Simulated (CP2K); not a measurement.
# GFN2-xTB run of C2H4AlN (SMILES [CH3][AlH][C]#N)

What is the energy change on altering one bond length of C2H4AlN at GFN2-xTB? 

The calculation is run with CP2K 2026.2.

2 further runs of the same task are left out: 2 set aside as unsound or not needed.

## 1. Starting point

C2H4AlN: 8 atoms, total charge 0, spin state singlet. SMILES: `[CH3][AlH][C]#N`. Geometry: a GFN2-xTB relaxation, a rough one for these elements and not checked as a minimum.

Bond lengths: C1–Al2 1.979 Å, Al2–C3 1.980 Å, C3–N4 1.154 Å, C1–H5 1.097 Å, C1–H6 1.097 Å, C1–H7 1.099 Å, Al2–H8 1.542 Å. Angles: C1–Al2–C3 122.7°, Al2–C3–N4 179.7°, C1–Al2–H8 126.3°, C3–Al2–H8 111.0°, Al2–C1–H5 113.4°, Al2–C1–H6 113.3°, Al2–C1–H7 110.2°, H5–C1–H6 106.1°, H5–C1–H7 106.7°, H6–C1–H7 106.7°.

## 2. A single-point energy at GFN2-xTB

gas.inp reads:

```
&GLOBAL
   PROJECT gas
   RUN_TYPE ENERGY
   PRINT_LEVEL MEDIUM
&END GLOBAL
&FORCE_EVAL
   METHOD QUICKSTEP
   &DFT
      &QS
         METHOD XTB
         EPS_DEFAULT 1.0E-10
         &XTB
            GFN_TYPE TBLITE
            &TBLITE
               METHOD GFN2
            &END TBLITE
            CHECK_ATOMIC_CHARGES F
         &END XTB
      &END QS
      &POISSON
         PERIODIC NONE
         POISSON_SOLVER ANALYTIC
      &END POISSON
      &SCF
         SCF_GUESS ATOMIC
         EPS_SCF 1.0E-06
         MAX_SCF 150
         ADDED_MOS 2
         &DIAGONALIZATION
            ALGORITHM STANDARD
         &END DIAGONALIZATION
         &MIXING
            METHOD DIRECT_P_MIXING
            ALPHA 0.4
         &END MIXING
      &END SCF
      &PRINT
         &MOMENTS
            PERIODIC F
            REFERENCE COM
            MAX_MOMENT 1
         &END MOMENTS
         &MO ON
            ENERGIES T
            OCCUPATION_NUMBERS T
            NDIGITS 6
            &EACH
               QS_SCF 0
            &END EACH
            ADD_LAST NUMERIC
         &END MO
         &HIRSHFELD OFF
         &END HIRSHFELD
      &END PRINT
   &END DFT
   &SUBSYS
      &CELL
         ABC 14.4 13.4 12.2
         PERIODIC NONE
      &END CELL
      &COORD
         C     -0.761980     1.062400    -0.335400
         Al    -0.138810    -0.670480     0.389520
         C      1.725480    -1.306030     0.188880
         N      2.809540    -1.681440     0.068330
         H     -1.563970     0.961730    -1.076700
         H     -1.144500     1.743240     0.434840
         H      0.065720     1.584350    -0.835030
         H     -0.991480    -1.693770     1.165560
      &END COORD
      &TOPOLOGY
         &CENTER_COORDINATES
         &END CENTER_COORDINATES
      &END TOPOLOGY
   &END SUBSYS
&END FORCE_EVAL
```

Run with:

```sh
$ OMP_NUM_THREADS=1 cp2k.psmp gas.inp > gas.out
```

The program printed:

```text
CP2K| version string:                                       CP2K version 2026.2
[...]
 GLOBAL| Method name                                                        CP2K
[...]
 GLOBAL| Run type                                                         ENERGY
[...]
                             - Atoms:                                          8
[...]
                             - Spherical basis functions:                     25
[...]
 Number of electrons:                                                         20
[...]
  *** SCF run converged in    20 steps ***
[...]
  Fermi energy:                                                -0.28500396262429
[...]
 TB_DIPOLE| Moment [Debye]         -2.33036819       2.01329267      -0.37665049
 TB_DIPOLE| Derivative [a.u.]       0.00000000       0.00000000       0.00000000
[...]
 ENERGY| Total FORCE_EVAL ( QS ) energy [hartree]            -10.237503781925504
[...]
```

It took 1.1 s on 1 thread of Intel Xeon Platinum 8375C at 2.90GHz (Ice Lake), shared host; peak memory 0.19 GiB.

## 3. The distorted shape

job.inp reads:

```
&GLOBAL
 PROJECT job
 RUN_TYPE ENERGY
 PRINT_LEVEL MEDIUM
&END GLOBAL

&FORCE_EVAL
 METHOD QS
 &DFT
  &QS
   METHOD XTB
   EPS_DEFAULT 1.0E-10
   &XTB
    GFN_TYPE TBLITE
    &TBLITE
     METHOD GFN2
    &END TBLITE
    CHECK_ATOMIC_CHARGES F
   &END XTB
  &END QS
  &POISSON
   PERIODIC NONE
   POISSON_SOLVER ANALYTIC
  &END POISSON
  &SCF
   SCF_GUESS ATOMIC
   EPS_SCF 1.0E-06
   MAX_SCF 150
   ADDED_MOS 2
   &DIAGONALIZATION
    ALGORITHM STANDARD
   &END DIAGONALIZATION
   &MIXING
    METHOD DIRECT_P_MIXING
    ALPHA 0.4
   &END MIXING
  &END SCF
  &PRINT
   &MOMENTS
    PERIODIC F
    REFERENCE COM
    MAX_MOMENT 1
   &END MOMENTS
   &MO ON
    ENERGIES T
    OCCUPATION_NUMBERS T
    NDIGITS 6
    &EACH
     QS_SCF 0
    &END EACH
    ADD_LAST NUMERIC
   &END MO
   &HIRSHFELD OFF
   &END HIRSHFELD
  &END PRINT
 &END DFT
 &SUBSYS
  &CELL
   ABC 14.7 13.4 12.5
   PERIODIC NONE
  &END CELL
  &COORD
   C     -0.481287     1.097634    -0.075948
   Al     0.141883    -0.635246     0.648972
   C      2.006173    -1.270796     0.448332
   N      3.090233    -1.646206     0.327782
   H     -1.563970     0.961730    -1.076700
   H     -0.863807     1.778474     0.694292
   H      0.346413     1.619584    -0.575578
   H     -0.710787    -1.658536     1.425012
  &END COORD
  &TOPOLOGY
   &CENTER_COORDINATES
   &END CENTER_COORDINATES
  &END TOPOLOGY
 &END SUBSYS
&END FORCE_EVAL
```

Run with:

```sh
$ OMP_NUM_THREADS=1 cp2k.psmp -i job.inp -o job.out
```

The program printed:

```text
CP2K| version string:                                       CP2K version 2026.2
[...]
 GLOBAL| Method name                                                        CP2K
[...]
 GLOBAL| Run type                                                         ENERGY
[...]
                             - Atoms:                                          8
[...]
                             - Spherical basis functions:                     25
[...]
 Number of electrons:                                                         20
[...]
  *** SCF run converged in    20 steps ***
[...]
  Fermi energy:                                                -0.28901941503926
[...]
 TB_DIPOLE| Moment [Debye]         -2.05110337       2.00224911      -0.19966879
 TB_DIPOLE| Derivative [a.u.]       0.00000000       0.00000000       0.00000000
[...]
 ENERGY| Total FORCE_EVAL ( QS ) energy [hartree]            -10.198433856971118
[...]
```

Wall time 1.1 s (1 thread of Intel Xeon Platinum 8375C at 2.90GHz (Ice Lake), shared host); peak memory 0.19 GiB.

## 4. Summary of results

At GFN2-xTB:

| quantity | value |
| --- | --- |
| first shape: total energy | -10.23750 Eh |
| first shape: dipole moment (from atomic charges alone) | 3.10 D |
| first shape: HOMO energy | -10.76 eV |
| first shape: LUMO energy | -6.86 eV |
| first shape: HOMO–LUMO gap | 3.90 eV |
| distorted shape: total energy | -10.19843 Eh |
| distorted shape: dipole moment (from atomic charges alone) | 2.87 D |
| distorted shape: HOMO energy | -10.83 eV |
| distorted shape: LUMO energy | -6.97 eV |
| distorted shape: HOMO–LUMO gap | 3.86 eV |
| energy change with the C1–H5 bond stretched from 1.097 to 1.481 Å | 1.063 eV |

**Reading.** With the C1–H5 bond stretched from 1.097 to 1.481 Å the energy rises by 1.06 eV (25 kcal/mol). The dipole (first shape) comes from point charges on the atoms alone, without atomic dipoles, so it is partial. The dipole (distorted shape) comes from point charges on the atoms alone, without atomic dipoles, so it is partial.
